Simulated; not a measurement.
**N started at a bond centre in zincblende InP, 65 atoms, charge 0**

Wanted: geometry, formation energy and gap levels of the defect, compared across PBEsol, HSE06 and r²SCAN.

Method: density functional theory, PAW datasets, plane waves.

**1. Starting point**

65 atoms (32 In, 32 P, 1 N); a = 11.756 Å, b = 11.756 Å, c = 11.756 Å, α = 90.00°, β = 90.00°, γ = 90.00°. All atoms were shaken off their sites by about 0.02 Å along each axis; atoms next to an added one may be pushed further to make room. Defect site 1: (0.562, 0.562, 0.562). Starting moments add up to 1 μB.

Plan of the steps: (2) PBEsol relaxation at the single k point (¼, ¼, ¼), on 1 × NVIDIA H100 80GB HBM3 with 4 threads of AMD EPYC 7R13; (3) HSE06 single point at the single k point (¼, ¼, ¼), on 1 × NVIDIA H100 80GB HBM3 with 4 threads of AMD EPYC 7R13; (4) r²SCAN single point at the single k point (¼, ¼, ¼), on 1 × NVIDIA H100 80GB HBM3 with 4 threads of AMD EPYC 7R13.

**2. PBEsol relaxation in the fixed cell**

in.yaml reads:

```yaml
crystal:
  lattice:
    - [11.756020, 0.000000, 0.000000]
    - [0.000000, 11.756020, 0.000000]
    - [0.000000, 0.000000, 11.756020]
  atoms:
    - { symbol: In, position: [0.001095, 0.999063, 0.998655] }
    - { symbol: In, position: [0.001143, 0.998943, 0.499366] }
    - { symbol: In, position: [0.999870, 0.501970, 0.999313] }
    - { symbol: In, position: [0.998603, 0.499786, 0.498650] }
    - { symbol: In, position: [0.499924, 0.998264, 0.002818] }
    - { symbol: In, position: [0.499381, 0.998285, 0.497705] }
    - { symbol: In, position: [0.501974, 0.498942, 0.000270] }
    - { symbol: In, position: [0.473159, 0.469332, 0.469667], spin: 0.333 }
    - { symbol: In, position: [0.253558, 0.252097, 0.995295] }
    - { symbol: In, position: [0.248049, 0.251927, 0.500764] }
    - { symbol: In, position: [0.250766, 0.749529, 0.000697] }
    - { symbol: In, position: [0.250642, 0.751382, 0.500605] }
    - { symbol: In, position: [0.748991, 0.251177, 0.999197] }
    - { symbol: In, position: [0.749426, 0.251532, 0.499183] }
    - { symbol: In, position: [0.751958, 0.751575, 0.001385] }
    - { symbol: In, position: [0.752465, 0.750741, 0.498076] }
    - { symbol: In, position: [0.250056, 0.000428, 0.250138] }
    - { symbol: In, position: [0.249356, 0.000990, 0.752089] }
    - { symbol: In, position: [0.249718, 0.499006, 0.249894] }
    - { symbol: In, position: [0.250730, 0.502110, 0.750970] }
    - { symbol: In, position: [0.750254, 0.999159, 0.248600] }
    - { symbol: In, position: [0.749418, 0.998057, 0.750241] }
    - { symbol: In, position: [0.750356, 0.501697, 0.247320] }
    - { symbol: In, position: [0.751086, 0.500258, 0.751576] }
    - { symbol: In, position: [0.998152, 0.251453, 0.251550] }
    - { symbol: In, position: [0.999217, 0.251408, 0.750484] }
    - { symbol: In, position: [0.998925, 0.748273, 0.251657] }
    - { symbol: In, position: [0.000988, 0.751985, 0.751271] }
    - { symbol: In, position: [0.499982, 0.248930, 0.248024] }
    - { symbol: In, position: [0.500666, 0.244835, 0.749892] }
    - { symbol: In, position: [0.497266, 0.750791, 0.249174] }
    - { symbol: In, position: [0.499154, 0.749405, 0.750363] }
    - { symbol: P, position: [0.123868, 0.124761, 0.125435] }
    - { symbol: P, position: [0.127647, 0.126362, 0.625144] }
    - { symbol: P, position: [0.124333, 0.629778, 0.123853] }
    - { symbol: P, position: [0.127001, 0.623573, 0.626673] }
    - { symbol: P, position: [0.626230, 0.126877, 0.123439] }
    - { symbol: P, position: [0.624405, 0.124541, 0.625448] }
    - { symbol: P, position: [0.623554, 0.623178, 0.127601] }
    - { symbol: P, position: [0.653950, 0.653082, 0.649879], spin: 0.333 }
    - { symbol: P, position: [0.370612, 0.374604, 0.124239] }
    - { symbol: P, position: [0.377777, 0.373874, 0.626334] }
    - { symbol: P, position: [0.377616, 0.875293, 0.124970] }
    - { symbol: P, position: [0.371662, 0.876228, 0.626587] }
    - { symbol: P, position: [0.875233, 0.374815, 0.123673] }
    - { symbol: P, position: [0.877454, 0.376113, 0.627684] }
    - { symbol: P, position: [0.878198, 0.876561, 0.124405] }
    - { symbol: P, position: [0.873062, 0.874392, 0.624574] }
    - { symbol: P, position: [0.375927, 0.122996, 0.373432] }
    - { symbol: P, position: [0.374954, 0.126188, 0.877931] }
    - { symbol: P, position: [0.376624, 0.625160, 0.372825] }
    - { symbol: P, position: [0.373954, 0.624101, 0.876241] }
    - { symbol: P, position: [0.873691, 0.125450, 0.372805] }
    - { symbol: P, position: [0.874249, 0.123136, 0.873089] }
    - { symbol: P, position: [0.875573, 0.624532, 0.376819] }
    - { symbol: P, position: [0.874725, 0.625070, 0.875035] }
    - { symbol: P, position: [0.124144, 0.374757, 0.373557] }
    - { symbol: P, position: [0.123261, 0.372222, 0.873498] }
    - { symbol: P, position: [0.123864, 0.872960, 0.373746] }
    - { symbol: P, position: [0.125349, 0.877659, 0.878166] }
    - { symbol: P, position: [0.624224, 0.376092, 0.374452] }
    - { symbol: P, position: [0.624645, 0.374698, 0.874488] }
    - { symbol: P, position: [0.625098, 0.876295, 0.375000] }
    - { symbol: P, position: [0.625249, 0.877514, 0.875303] }
    - { symbol: N, position: [0.562937, 0.560923, 0.563366], spin: 0.333 }
  symmetry: { detect: false }
kpoints:
  mp_grid: { grid: [1, 1, 1], shift: [0.25, 0.25, 0.25] }
hamiltonian:
  xc: pbesol
magnetization:
  spin_polarized: true
scf:
  occupations: { method: fermi_dirac, width: 0.01 }
relax:
  f_tol: 0.03
  max_steps: 80
  escape_saddle: false
  adjacent_minimum: "off"
output:
  forces: true
  eigenvalues: true
  populations: true
```

Run with:

```sh
> dft run in.yaml --threads 4 --pin off --max-ram 42750MiB --runs-dir r --events-out ev --progress --plain --backend cuda --devices 0, --max-vram 37GiB
```

Further steps of the session: HSE06 single point; Single point with r²SCAN.

**Question.** What will these runs give? Wanted: for each run, formation energy; host gap; top filled to lowest empty; moment.

The runs gave:

| level | time | formation energy (eV) | host gap (eV) | top filled to lowest empty (eV) | moment (μB) |
| --- | --- | --- | --- | --- | --- |
| PBEsol, relaxation | 58 s (GPU) | 2.47 | 0.55 | 0.62 | 1.00 |
| HSE06 | 1.7 min (GPU) | 2.86 | 1.49 | 1.61 | 1.00 |
| r²SCAN | 13 s (GPU) | 2.62 | 1.10 | 1.03 | 1.00 |

```
            quantity                              value
          relaxation  24 recorded steps, 2.63 eV gained
       largest shift                       1.13 Å (N65)
largest local moment                      +0.64 μB on P
```

The relaxation lowers the energy by 2.63 eV; the largest shift is 1.13 Å (N65). A shift this large means that the defect left the place where it started, so the values belong to the end structure, not to the one named. The formation energy goes from 2.47 eV (PBEsol) to 2.86 eV (HSE06). The reservoirs are the elements' reference phases; where the defect changes the composition, the value depends on that choice. r²SCAN puts 3 localised levels over 0.1 eV inside the gap, at 0.24 (filled), 0.24 (filled), 0.35 (filled) eV, the tightest of them shared by about 5 atoms. Exact exchange costs time: HSE06 ran about 7.9 times as long as r²SCAN on the same kind of device. The host's edges were read at Γ, so band-like levels at this k point need not coincide with them. Finite-cell errors of some tenths of an eV remain in such numbers.
